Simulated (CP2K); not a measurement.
# GFN1-xTB run of CH4AlO2 (SMILES C[O][Al][OH])

Aim: the vertical doublet–quartet gap of CH4AlO2 at GFN1-xTB, from 2 runs. 

The calculation is run with CP2K 2026.2.

6 further runs of the same task are left out: 5 that didn't finish, 1 set aside as unsound or not needed.

### Step 1. The molecule

The species is CH4AlO2 (8 atoms), meant as a doublet with charge 0. As SMILES, `C[O][Al][OH]`. Geometry: relaxed at PBE0-D4/def2-TZVP. This is one conformer, not always the lowest.

Bond lengths: C1–O2 1.394 Å, O2–Al3 1.683 Å, Al3–O4 1.701 Å, C1–H5 1.097 Å, C1–H6 1.095 Å, C1–H7 1.095 Å, O4–H8 0.956 Å. Angles: C1–O2–Al3 139.7°, O2–Al3–O4 116.5°, O2–C1–H5 112.7°, O2–C1–H6 110.1°, O2–C1–H7 110.0°, Al3–O4–H8 121.5°, H5–C1–H6 108.0°, H5–C1–H7 108.0°, H6–C1–H7 107.9°.

### Step 2. A single-point energy at GFN1-xTB

Contents of calc.inp:

```
&global
  project calc
  run_type ENERGY
  print_level MEDIUM
&end global

&force_eval
  method Quickstep
  &dft
    multiplicity 2
    uks T
    &qs
      method XTB
      eps_default 1.0E-10
      &xtb
        gfn_type 1
        check_atomic_charges F
      &end xtb
    &end qs
    &poisson
      periodic NONE
      poisson_solver ANALYTIC
    &end poisson
    &scf
      scf_guess ATOMIC
      eps_scf 1.0E-06
      max_scf 100
      added_mos 2
      &diagonalization
        algorithm STANDARD
      &end diagonalization
      &mixing
        method DIRECT_P_MIXING
        alpha 0.4
      &end mixing
      &smear ON
        method FERMI_DIRAC
        electronic_temperature [K] 300
        fixed_magnetic_moment 1.0
      &end smear
    &end scf
    &print
      &moments
        periodic F
        reference COM
        max_moment 1
      &end moments
      &mo ON
        energies T
        occupation_numbers T
        ndigits 6
        &each
          qs_scf 0
        &end each
        add_last NUMERIC
      &end mo
      &hirshfeld OFF
      &end hirshfeld
    &end print
  &end dft
  &subsys
    &cell
      abc 9.7 13.1 11.2
      periodic NONE
    &end cell
    &coord
      UNIT bohr
      C      0.5531228     2.5811769    -1.2659275
      O     -0.0676522     0.5338476     0.2726875
      Al    -0.1182969    -2.6448607     0.1757445
      O     -1.1374262    -4.1420907     2.8306208
      H      1.2494869     1.9998972    -3.1291975
      H     -1.1062457     3.7839876    -1.5510872
      H      2.0220070     3.7255951    -0.3637723
      H     -1.2213300    -5.9450784     2.9256740
    &end coord
    &topology
      &center_coordinates
      &end center_coordinates
    &end topology
  &end subsys
&end force_eval
```

The run is started by

```console
$ OMP_NUM_THREADS=1 cp2k.psmp -i calc.inp > calc.out 2>&1
```

The log of the run:

```text
CP2K| version string:                                       CP2K version 2026.2
[...]
 GLOBAL| Method name                                                        CP2K
[...]
 GLOBAL| Run type                                                         ENERGY
[...]
                             - Atoms:                                          8
[...]
                             - Spherical basis functions:                     29
[...]
 Number of electrons:                                                         12
[...]
     1 P_Mix/Diag. 0.40E+00    0.0     0.91907773       -14.7619668323 -1.48E+01
[...]
    13 DIIS/Diag.  0.13E-05    0.0     0.00000089       -15.0214432912 -1.60E-11
  *** SCF run converged in    13 steps ***
[...]
  Fermi energy:                                                -0.27932601671662
[...]
 TB_DIPOLE| Moment [Debye]          0.92315795      -1.27577252      -2.59927368
 TB_DIPOLE| Derivative [a.u.]       0.00000000       0.00000000       0.00000000
[...]
 ENERGY| Total FORCE_EVAL ( QS ) energy [hartree]            -15.021443291160342
[...]
```

Run time: 0.38 s. Hardware: 1 thread of Arm Neoverse V1, shared host; peak memory 0.15 GiB.

### Step 3. The quartet, same level

Contents of mol.inp:

```
&GLOBAL
   PROJECT_NAME mol
   RUN_TYPE ENERGY
   PRINT_LEVEL MEDIUM
&END GLOBAL

&FORCE_EVAL
   METHOD QUICKSTEP
   &DFT
      MULTIPLICITY 4
      UKS T
      &QS
         METHOD XTB
         EPS_DEFAULT 1.0E-10
         &XTB
            GFN_TYPE 1
            CHECK_ATOMIC_CHARGES F
         &END XTB
      &END QS
      ! cluster boundary conditions
      &POISSON
         PERIODIC NONE
         POISSON_SOLVER ANALYTIC
      &END POISSON
      &SCF
         SCF_GUESS ATOMIC
         EPS_SCF 1.0E-06
         MAX_SCF 40
         &OT
            MINIMIZER CG
            PRECONDITIONER FULL_SINGLE_INVERSE
         &END OT
         &OUTER_SCF
            EPS_SCF 1.0E-06
            MAX_SCF 10
         &END OUTER_SCF
      &END SCF
      ! extra output
      &PRINT
         &MOMENTS
            PERIODIC F
            REFERENCE COM
            MAX_MOMENT 1
         &END MOMENTS
         &MO_CUBES
            NLUMO 3
            NHOMO -1
            WRITE_CUBE F
         &END MO_CUBES
         &HIRSHFELD OFF
         &END HIRSHFELD
      &END PRINT
   &END DFT
   &SUBSYS
      ! box in angstrom
      &CELL
         ABC 9.7 13.1 11.2
         PERIODIC NONE
      &END CELL
      &COORD
         UNIT bohr
         C      0.5531228     2.5811769    -1.2659275
         O     -0.0676522     0.5338476     0.2726875
         Al    -0.1182969    -2.6448607     0.1757445
         O     -1.1374262    -4.1420907     2.8306208
         H      1.2494869     1.9998972    -3.1291975
         H     -1.1062457     3.7839876    -1.5510872
         H      2.0220070     3.7255951    -0.3637723
         H     -1.2213300    -5.9450784     2.9256740
      &END COORD
      &TOPOLOGY
         &CENTER_COORDINATES
         &END CENTER_COORDINATES
      &END TOPOLOGY
   &END SUBSYS
&END FORCE_EVAL
```

The run is started by

```console
$ OMP_NUM_THREADS=1 cp2k.psmp -i mol.inp -o mol.out
```

The log of the run:

```text
CP2K| version string:                                       CP2K version 2026.2
[...]
 GLOBAL| Method name                                                        CP2K
[...]
 GLOBAL| Run type                                                         ENERGY
[...]
                             - Atoms:                                          8
[...]
                             - Spherical basis functions:                     29
[...]
 Number of electrons:                                                         13
[...]
     1 OT CG       0.80E-01    0.0     0.09833610       -14.1476885212 -1.41E+01
[...]
    15 OT CG       0.26E+00    0.0     0.00000096       -14.6881813752 -1.11E-10
  *** SCF run converged in    15 steps ***
[...]
 TB_DIPOLE| Moment [Debye]          0.31374305      -2.65112950      -1.08934605
 TB_DIPOLE| Derivative [a.u.]       0.00000000       0.00000000       0.00000000
[...]
 ENERGY| Total FORCE_EVAL ( QS ) energy [hartree]            -14.688181375165614
[...]
```

It took 1.5 s on 1 thread of Arm Neoverse V1, shared host; peak memory 0.15 GiB.

### Step 4. What came out

At GFN1-xTB:

```
                                          quantity         value
                             doublet: total energy  -15.02144 Eh
doublet: dipole moment (from atomic charges alone)        3.04 D
       doublet: HOMO energy (highest over α and β)      -9.66 eV
        doublet: LUMO energy (lowest over α and β)      -9.66 eV
                        doublet: dispersion energy  -4.61 kJ/mol
                             quartet: total energy  -14.68818 Eh
quartet: dipole moment (from atomic charges alone)        2.88 D
       quartet: HOMO energy (highest over α and β)      -3.28 eV
                        quartet: dispersion energy  -4.61 kJ/mol
  vertical energy of the quartet above the doublet      9.069 eV
```

The method runs without spin polarisation, so open shells lack the exchange term that lowers high spin: such gaps come out too high and can have the wrong sign. At this shape the quartet lies 9.07 eV (209 kcal/mol) above the doublet. The dipole (doublet) comes from point charges on the atoms alone, without atomic dipoles, so it is partial. The dipole (quartet) comes from point charges on the atoms alone, without atomic dipoles, so it is partial.
